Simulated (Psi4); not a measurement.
# r2SCAN/6-311+G(d,p) run of Na2F2 ((NaF)2 ring)

Aim: the vertical singlet–triplet gap of Na2F2 ((NaF)2 ring) at r2SCAN/6-311+G**, from 2 runs. 

The results are computed with Psi4 1.11.

2 further runs of the same task are left out: 1 that didn't finish, 1 set aside as unsound or not needed.

## Step 1: Starting point

Na2F2 has 4 atoms, charge 0, and is taken as a singlet. The shape comes from GFN2-xTB, which is rough for such elements, and wasn't checked as a minimum.

Bond lengths: Na1–F2 1.901 Å, F2–Na3 1.899 Å, Na1–F4 1.902 Å, Na3–F4 1.901 Å. Angles: Na1–F2–Na3 92.2°, F2–Na1–F4 87.8°, F2–Na3–F4 87.9°, Na1–F4–Na3 92.1°.

## Step 2: Energy and gradient at r2SCAN/6-311+G(d,p)

job.in reads:

```
memory 1600 mb

molecule {
  0 1
  Na    -0.017610    -1.279400     0.488060
  F     -0.971020     0.329810     0.828180
  Na     0.016820     1.278550    -0.487270
  F      0.971810    -0.328960    -0.828980
  symmetry c1
  no_reorient
  no_com
}

set basis 6-311+G**
set puream true
set e_convergence 1e-09
set d_convergence 1e-08
set scf_type pk
set dft_radial_points 99
set dft_spherical_points 590

gradient("r2scan")
```

Run with:

```console
$ psi4 job.in job.out -n 1
```

job.out:

```text
[...]
  Running in c1 symmetry.
[...]
  Nuclear repulsion =  149.893325516448471
[...]
  Multiplicity = 1
[...]
  Nalpha       = 20
  Nbeta        = 20
[...]
    Number of basis functions: 104
[...]
   @RKS iter   1:  -523.98148562493350   -5.41935e-01   1.00453e-02 ADIIS/DIIS
[...]
   @RKS iter  11:  -524.34128786849408    1.13687e-12   1.80710e-09 DIIS
[...]
    Orbital Energies [Eh]
    ---------------------
    Doubly Occupied:
       1A    -38.144768     2A    -38.144390     3A    -24.306905
       4A    -24.306836     5A     -2.093755     6A     -2.092917
       7A     -1.041836     8A     -1.033972     9A     -1.021691
      10A     -1.020853    11A     -1.016989    12A     -1.016940
      13A     -0.937576    14A     -0.933869    15A     -0.250737
      16A     -0.248387    17A     -0.242540    18A     -0.239475
      19A     -0.230886    20A     -0.216282
[...]
  @RKS Final Energy:  -524.34128786849408
   => Energetics <=
    Nuclear Repulsion Energy =            149.8933255164484706
    One-Electron Energy =               -1039.2629270765448837
    Two-Electron Energy =                 415.0598869240291720
    DFT Exchange-Correlation Energy =     -50.0315732324268438
    Empirical Dispersion Energy =           0.0000000000000000
    VV10 Nonlocal Energy =                  0.0000000000000000
    Total Energy =                       -524.3412878684940779
[...]
 Multipole Moments:
 ------------------------------------------------------------------------------------
     Multipole            Electronic (a.u.)      Nuclear  (a.u.)        Total (a.u.)
 ------------------------------------------------------------------------------------
 L = 1.  Multiply by 2.5417464519 to convert [e a0] to [Debye]
 Dipole X            :          0.0005176           -0.0029858           -0.0024682
 Dipole Y            :          0.0005157           -0.0032125           -0.0026968
 Dipole Z            :         -0.0003089            0.0028157            0.0025068
 Magnitude           :                                                    0.0044327
[...]
  -Total Gradient:
     Atom            X                  Y                   Z
    ------   -----------------  -----------------  -----------------
       1        0.000465251550     0.040161903325    -0.015236991703
       2        0.036722753600    -0.012105105798    -0.031455132866
       3       -0.000755690044    -0.040570623376     0.015677226677
       4       -0.036426637655     0.012520303448     0.031004102300
[...]
```

Run time: 29 s. Hardware: 1 thread of AMD EPYC 7R43 (Zen 3), shared host; peak memory 0.64 GiB.

## Step 3: The triplet, same level

job.inp reads:

```
memory 1600 mb

molecule mol {
  0 3
  Na    -0.017610    -1.279400     0.488060
  F     -0.971020     0.329810     0.828180
  Na     0.016820     1.278550    -0.487270
  F      0.971810    -0.328960    -0.828980
  symmetry c1
  no_reorient
  no_com
}

set {
  reference uks
  puream true
  e_convergence 1e-09
  d_convergence 1e-08
  scf_type pk
  dft_radial_points 99
  dft_spherical_points 590
  maxiter 200
}

e_tot, wfn = gradient('r2scan/6-311+G**', return_wfn=True)
oeprop(wfn, 'MULLIKEN_CHARGES', 'MAYER_INDICES', 'QUADRUPOLE', title='R2SCAN')
print_variables()
```

Run with:

```console
$ psi4 job.inp job.out -n 1
```

job.out (excerpt; [...] marks lines left out):

```text
[...]
  Running in c1 symmetry.
[...]
  Nuclear repulsion =  149.893325516448471
[...]
  Multiplicity = 3
[...]
  Nalpha       = 21
  Nbeta        = 19
[...]
    Number of basis functions: 104
[...]
   @UKS iter   1:  -523.98432999534771   -5.44779e-01   5.92530e-03 DIIS/ADIIS
[...]
   @UKS iter  17:  -524.12052145690791   -2.04636e-12   2.04171e-09 DIIS
[...]
   @S^2 Observed:                2.004264227E+00
[...]
  @UKS Final Energy:  -524.12052145690791
   => Energetics <=
    Nuclear Repulsion Energy =            149.8933255164484706
    One-Electron Energy =               -1034.3717928033324824
    Two-Electron Energy =                 410.1207310984009382
    DFT Exchange-Correlation Energy =     -49.7627852684248140
    Empirical Dispersion Energy =           0.0000000000000000
    VV10 Nonlocal Energy =                  0.0000000000000000
    Total Energy =                       -524.1205214569079089
[...]
  -Total Gradient:
     Atom            X                  Y                   Z
    ------   -----------------  -----------------  -----------------
       1        0.000883179321     0.069300179505    -0.026360112271
       2        0.028058347051    -0.009201785134    -0.024064176118
       3       -0.001123662757    -0.069671510566     0.026762292226
       4       -0.027818286515     0.009569745091     0.023660976602
[...]
 Multipole Moments:
 ------------------------------------------------------------------------------------
     Multipole            Electronic (a.u.)      Nuclear  (a.u.)        Total (a.u.)
 ------------------------------------------------------------------------------------
 L = 1.  Multiply by 2.5417464519 to convert [e a0] to [Debye]
 Dipole X            :          0.0031815           -0.0029858            0.0001958
 Dipole Y            :          0.0070165           -0.0032125            0.0038039
 Dipole Z            :         -0.0038761            0.0028157           -0.0010604
 Magnitude           :                                                    0.0039538
 L = 2.  Multiply by 1.3450342976 to convert [e a0^2] to [Debye ang]
 Quadrupole XX       :        -84.2414096           60.6801547          -23.5612549
 Quadrupole XY       :         19.2718019          -18.8375763            0.4342256
[...]
  Mulliken Charges: (a.u.)
   Center  Symbol    Alpha    Beta     Spin     Total
[...]
```

Wall time 60 s (1 thread of AMD EPYC 7R43 (Zen 3), shared host); peak memory 0.64 GiB.

## Step 4: What came out

At r2SCAN/6-311+G**:

```
                                        quantity          value
                           singlet: total energy  -524.34129 Eh
                          singlet: dipole moment         0.01 D
                            singlet: HOMO energy       -5.89 eV
                            singlet: LUMO energy       -0.45 eV
                          singlet: HOMO–LUMO gap        5.44 eV
               singlet: largest force on an atom     2.563 eV/Å
                           triplet: total energy  -524.12052 Eh
                          triplet: dipole moment         0.01 D
     triplet: HOMO energy (highest over α and β)       -2.41 eV
                                   triplet: ⟨S²⟩          2.004
               triplet: largest force on an atom     3.838 eV/Å
vertical energy of the triplet above the singlet       6.007 eV
```

What this shows: At this shape the triplet lies 6.01 eV (580 kJ/mol) above the singlet. The largest force (singlet) is 2.56 eV/Å: the shape isn't a stationary point for this species at this level. Mulliken charges (triplet) run from -0.26 on F2 to +0.26 on Na3; in a basis this large or diffuse they mean little.
